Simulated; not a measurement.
# AlFH4N2: molecular dynamics, part 2 of 2

The plan is to follow the molecule's vibrations and see whether its bonds hold. The start is relaxed first. Runs: 150 steps of 1 fs under a Langevin thermostat, set from 500 K to 125 K by a schedule; 40 steps of 3 fs at constant energy (fourth-order Milne integrator), with velocities drawn for 1000 K.

RKS BLYP-D4/def2-SVP. Earlier steps stand in the parts before.

**6. Positions and forces**

Positions (Å) and forces (eV/Å):

```xyz
8
time_fs=19.0 T=346 dE=0.1470
Al   -0.015    0.041   -0.034    0.373   -0.161   -0.629
F     0.018    0.175    1.639   -0.171    0.035   -0.013
N     1.544    0.178   -0.957   -0.591    0.184    0.770
H     1.387    0.250   -1.961    0.298    0.126   -0.382
H     2.276    0.833   -0.649   -0.049   -0.219   -0.213
N    -1.496   -0.315   -0.992    0.538   -0.326   -0.765
H    -2.350   -0.665   -0.576   -0.515   -0.102    0.301
H    -1.470   -0.676   -1.978    0.117    0.464    0.930
8
time_fs=38.0 T=172 dE=0.1680
Al    0.019    0.020   -0.026    0.402    0.154    0.686
F     0.045    0.236    1.652   -0.036    0.038   -0.385
N     1.481    0.266   -0.995    0.588    0.534    1.074
H     1.509    0.233   -1.996   -0.028   -0.048   -0.931
H     2.229    0.895   -0.666   -0.065   -0.307   -0.082
N    -1.378   -0.505   -0.929    0.508   -0.639   -1.681
H    -2.321   -0.719   -0.692   -1.068   -0.238    0.431
H    -1.173   -0.923   -1.875   -0.301    0.505    0.887
8
time_fs=56.0 T=210 dE=0.1223
Al    0.080   -0.005   -0.015   -0.400   -0.171   -0.897
F     0.055    0.294    1.627   -0.029   -0.004    0.255
N     1.502    0.398   -1.016    0.289   -0.121    0.240
H     1.466    0.269   -2.030    0.008    0.013   -0.081
H     2.486    0.455   -0.725   -0.272    0.063    0.015
N    -1.337   -0.671   -0.919    2.039    0.023   -1.052
H    -2.298   -0.675   -0.698   -1.617   -0.019    0.579
H    -1.236   -0.909   -1.936   -0.017    0.215    0.941
8
time_fs=75.0 T=196 dE=0.1852
Al    0.124    0.001   -0.040   -0.120    0.122    0.303
F     0.060    0.316    1.614   -0.018   -0.165   -0.088
N     1.549    0.532   -0.951   -0.134   -0.043    0.151
H     1.489    0.577   -1.960    0.029    0.036   -0.619
H     2.488    0.247   -0.702    0.530    0.064    0.211
N    -1.270   -0.766   -0.833    1.143    0.163   -1.742
H    -2.158   -0.771   -0.381   -1.265   -0.153    0.239
H    -1.330   -0.828   -1.891   -0.165   -0.024    1.544
8
time_fs=94.0 T=209 dE=0.1780
Al    0.162    0.066   -0.050   -0.237   -0.266   -0.137
F     0.061    0.285    1.614    0.038   -0.023    0.027
N     1.614    0.656   -0.898   -0.032   -0.389    0.972
H     1.654    0.917   -1.862    0.111    0.201   -0.991
H     2.555    0.466   -0.535   -0.103    0.201   -0.048
N    -1.234   -0.815   -0.755    1.569    0.305   -2.120
H    -1.980   -1.054   -0.154   -1.462   -0.516    0.777
H    -1.367   -1.167   -1.748    0.116    0.487    1.519
8
time_fs=112.0 T=253 dE=0.2082
Al    0.170    0.134   -0.062    0.034   -0.375    0.006
F     0.068    0.258    1.598    0.139    0.306    0.559
N     1.657    0.727   -0.856   -0.196   -0.003    0.287
H     1.816    0.972   -1.826   -0.073   -0.010   -0.438
H     2.446    1.090   -0.311   -0.098   -0.028    0.118
N    -1.211   -0.799   -0.709    1.169   -0.841   -2.573
H    -1.865   -1.310   -0.148   -0.647   -0.249    0.810
H    -1.038   -1.427   -1.567   -0.329    1.200    1.231
8
time_fs=131.0 T=201 dE=0.2517
Al    0.179    0.182   -0.071    0.067   -0.513    0.698
F     0.105    0.280    1.616   -0.112    0.246   -0.202
N     1.663    0.797   -0.812   -0.109    0.126   -0.148
H     1.817    0.781   -1.816    0.072   -0.042   -0.412
H     2.036    1.673   -0.456    0.336    0.248    0.210
N    -1.117   -0.781   -0.790    0.381   -1.102   -2.513
H    -1.821   -1.159   -0.203   -1.124   -0.377    1.265
H    -1.181   -1.422   -1.648    0.489    1.413    1.101
8
time_fs=150.0 T=275 dE=0.2074
Al    0.206    0.171   -0.018    0.308    0.138   -0.695
F     0.134    0.356    1.631   -0.218    0.031    0.607
N     1.639    0.916   -0.813   -0.761   -0.676    0.038
H     1.875    0.631   -1.758    0.167   -0.023   -0.442
H     2.081    1.803   -0.613    0.201    0.364    0.286
N    -1.060   -0.783   -0.848    1.107    0.600   -2.947
H    -1.834   -1.218   -0.421   -1.368   -0.824    1.063
H    -1.216   -0.897   -1.916    0.563    0.390    2.089
```

On run 1: The set-point goes from 500 to 125 K in 150 fs, and the last tenth of the run averages 251 K. Such a rate, of order 10^15 K/s, is far beyond any furnace or quench, and the atoms lag the set-point. The bonds all hold.

**7. Run 2**

40 steps of 3 fs at constant energy (fourth-order milne integrator), with velocities drawn for 1000 K, starting from the last frame of an earlier run, with new velocities.

input.yaml

```yaml
crystal:
  periodic: [false, false, false]
  atoms:
    - { symbol: Al, position_ang: [0.206412, 0.170789, -0.017924] }
    - { symbol: F, position_ang: [0.134108, 0.356255, 1.631013] }
    - { symbol: "N", position_ang: [1.639056, 0.916001, -0.812947] }
    - { symbol: H, position_ang: [1.874843, 0.631181, -1.757761] }
    - { symbol: H, position_ang: [2.081273, 1.802708, -0.61279] }
    - { symbol: "N", position_ang: [-1.060229, -0.783128, -0.84759] }
    - { symbol: H, position_ang: [-1.83375, -1.218518, -0.421483] }
    - { symbol: H, position_ang: [-1.216532, -0.89726, -1.916409] }
basis:
  gaussian: { orbitals: def2-SVP }
hamiltonian:
  xc: blyp
  dispersion: d4
md:
  timestep: 3.0
  n_steps: 40
  ensemble: nve_milne
  temperature: 1000.0
  initial_velocities: maxwell_boltzmann
  seed: 240177
```

Command:

```sh
> dft run input.yaml --threads 1 --pin off --max-ram 2048MiB --backend cpu --events-out ev --progress --plain --runs-dir out
```

Log, cut to the lines that bear on the results:

```text
Warning: RAYON_NUM_THREADS=1 ignored (pool sized by the plan → 1); use --threads N
[...]
Functional definition: BLYP
[...]
917 factors; their error is unknown
[...]
mean field -12354.89249876 eV, -454.0339248824 hartree, gradient 3.1e-5 eV, S^2 0.000000; 0 other end points of the search recorded, 0 dependent functions left out
[...]
reference -12354.89283007 eV, -454.0339370581 hartree; 20, 20 occupied and 60, 60 virtual orbitals, 917 factors
md step     0: t =     0.00 fs  T =  1000.0 K  F+E_penalty+E_count = -12355.15254874 eV  E_kin = 0.775560 eV  conserved = -12354.37698875 eV  (26 SCF iters)
[...]
md step    10: t =    30.00 fs  T = 1993996.3 K  F+E_penalty+E_count = -12326.29899932 eV  E_kin = 1546.463796 eV  conserved = -10779.83520314 eV  (193 SCF iters, 105 dispersion substeps)
[...]
WARN: mean field -12322.12281113 eV, -452.8296610742 hartree, gradient 4.3e-6 eV, S^2 0.000000; 0 other end points of the search recorded, 0 dependent functions left out; starts or descents were cut at the limit of passes or no minimum was shown, so a lower state may exist
[...]
WARN: mean field -12322.09681522 eV, -452.8287057420 hartree, gradient 2.3e-6 eV, S^2 0.000000; 0 other end points of the search recorded, 0 dependent functions left out; starts or descents were cut at the limit of passes or no minimum was shown, so a lower state may exist
[...]
WARN: mean field -12322.16916509 eV, -452.8313645508 hartree, gradient 3.5e-6 eV, S^2 0.000000; 0 other end points of the search recorded, 0 dependent functions left out; starts or descents were cut at the limit of passes or no minimum was shown, so a lower state may exist
[...]
WARN: mean field -12322.21847178 eV, -452.8331765381 hartree, gradient 6.2e-6 eV, S^2 0.000000; 0 other end points of the search recorded, 0 dependent functions left out; starts or descents were cut at the limit of passes or no minimum was shown, so a lower state may exist
WARN: mean field -12322.25759926 eV, -452.8346144466 hartree, gradient 3.0e-6 eV, S^2 0.000000; 0 other end points of the search recorded, 0 dependent functions left out; starts or descents were cut at the limit of passes or no minimum was shown, so a lower state may exist
[...]
md step    20: t =    60.00 fs  T = 1151458.5 K  F+E_penalty+E_count = -12322.29750774 eV  E_kin = 893.025148 eV  conserved = -11429.27235968 eV  (877 SCF iters, 83 dispersion substeps)
WARN: mean field -12322.25561029 eV, -452.8345413532 hartree, gradient 2.1e-6 eV, S^2 0.000000; 0 other end points of the search recorded, 0 dependent functions left out; starts or descents were cut at the limit of passes or no minimum was shown, so a lower state may exist
[...]
md step    30: t =    90.00 fs  T = 926942.1 K  F+E_penalty+E_count = -12322.12525221 eV  E_kin = 718.899201 eV  conserved = -11603.22605131 eV  (242 SCF iters, 83 dispersion substeps)
[...]
md step    39: t =   117.00 fs  T = 927159.6 K  F+E_penalty+E_count = -12322.24012654 eV  E_kin = 719.067904 eV  conserved = -11603.17222248 eV  (225 SCF iters)
[...]
md step    40: t =   120.00 fs  T = 1612493.4 K  F+E_penalty+E_count = -12322.28660632 eV  E_kin = 1250.585349 eV  conserved = -11071.70125692 eV  (2123 SCF iters)
Total energy: -12322.28783829 eV, -452.8357257104 hartree
Atom 0 at     0.949460    -0.057547     1.741856 Å, force     0.960847    -0.210122     0.099067 eV/Å
Atom 1 at    -0.659917     0.294168     1.576122 Å, force    -0.960808     0.210093    -0.099093 eV/Å
Atom 2 at    12.365883   -18.536645     4.241004 Å, force    -0.000012     0.000013     0.000001 eV/Å
Atom 3 at   -48.204447    64.180623  -154.679904 Å, force    -0.000001     0.000000     0.000000 eV/Å
Atom 4 at   -90.752544   224.023961    30.948738 Å, force    -0.000001     0.000000    -0.000000 eV/Å
Atom 5 at    15.611478    -3.310745    -6.027691 Å, force    -0.000027     0.000010     0.000019 eV/Å
Atom 6 at  -240.651666    38.510316    86.889923 Å, force     0.000000    -0.000000     0.000001 eV/Å
Atom 7 at    -5.134955   -13.680559   -12.184432 Å, force     0.000002     0.000005     0.000006 eV/Å
Dipole moment:     1.411466    -0.998065     0.342578 e Å
```

Run time: 28 min. Hardware: 1 thread of Arm Neoverse N1, shared host; peak memory 0.14 GiB.

**8. Frames and traces**

One step in 2; energies are changes from step 0:

| time (fs) | T (K) | potential energy change (meV/atom) | total energy change (meV/atom) |
| --- | --- | --- | --- |
| 0.0 | 1000 | 0.0 | 0.00 |
| 6.0 | 1329 | 106.1 | 137.97 |
| 12.0 | 25820 | 2268.6 | 4674.79 |
| 18.0 | 134467 | 2712.4 | 15651.29 |
| 24.0 | 1037215 | 2784.7 | 103240.55 |
| 30.0 | 1993996 | 3606.7 | 196817.72 |
| 36.0 | 928130 | 3892.9 | 93773.60 |
| 42.0 | 1151892 | 4079.8 | 115652.98 |
| 48.0 | 1612340 | 4122.7 | 160334.01 |
| 54.0 | 926997 | 4117.7 | 93888.43 |
| 60.0 | 1151459 | 4106.9 | 115638.08 |
| 66.0 | 1612443 | 4111.8 | 160333.15 |
| 72.0 | 927046 | 4116.2 | 93891.76 |
| 78.0 | 1151510 | 4106.1 | 115642.27 |
| 84.0 | 1612457 | 4116.3 | 160338.98 |
| 90.0 | 926942 | 4128.4 | 93893.87 |
| 96.0 | 1151278 | 4126.8 | 115640.44 |
| 102.0 | 1612448 | 4111.1 | 160332.88 |
| 108.0 | 927230 | 4107.9 | 93901.35 |
| 114.0 | 1151371 | 4116.7 | 115639.38 |
| 120.0 | 1612493 | 4108.2 | 160334.47 |

time (fs), T (K) and a bar:
```
      0.0       1000 
      6.0       1329 
      9.0       6110 
     15.0    1492723 ######################
     21.0     846415 #############
     27.0     173270 ###
     30.0    1993996 ##############################
     36.0     928130 ##############
     42.0    1151892 #################
     48.0    1612340 ########################
     51.0    1151299 #################
     57.0    1612434 ########################
     63.0     927190 ##############
     69.0    1151385 #################
     72.0     927046 ##############
     78.0    1151510 #################
     84.0    1612457 ########################
     90.0     926942 ##############
     93.0    1612276 ########################
     99.0     927102 ##############
    105.0    1151480 #################
    111.0    1612428 ########################
    114.0    1151371 #################
    120.0    1612493 ########################
```

Bonds that form or break, judged by distance (formed within 1.15 times the sum of covalent radii and held on average over 12 fs, broken when stretched by half; pairs already stretched at the start don't count as bonds):

```
time (fs)    bond   event
     15.0   N3–H4  breaks
     15.0   N3–H5  breaks
     15.0   N6–H7  breaks
     18.0   N6–H8  breaks
     30.0  Al1–N6  breaks
     36.0  Al1–N3  breaks
```

Reading of run 2. The temperature runs away to 1993996 K: the integration has become unstable, and nothing after that is physical.

**9. What came out**

This closing draws on all 2 parts.

```
                                 quantity                                      value
                  relaxation of the start                   12 moves, 1.157 eV lower
                            run 1: length                          150 steps of 1 fs
  run 1: temperature, first and last step                              438 and 275 K
          run 1: temperature, second half              mean 240 K, from 159 to 342 K
     run 1: potential energy, second half    +24 meV/atom from this run's first step
            run 1: bonds formed or broken                                          0
                            run 2: length                           40 steps of 3 fs
  run 2: temperature, first and last step                         1000 and 1612493 K
          run 2: temperature, second half   mean 1230316 K, from 926942 to 1612528 K
     run 2: potential energy, second half  +4114 meV/atom from this run's first step
run 2: largest change of the total energy                         196817.72 meV/atom
            run 2: bonds formed or broken                                          6
```

**Reading.** Mean temperatures of the second halves: 240 K, none that means anything (unstable run). Bonds changed in run 2 (an artefact of the unstable or too long step). 120 fs on 8 atoms is far too short and small for converged averages. The nuclei move classically, without zero-point motion, which matters most for hydrogen.
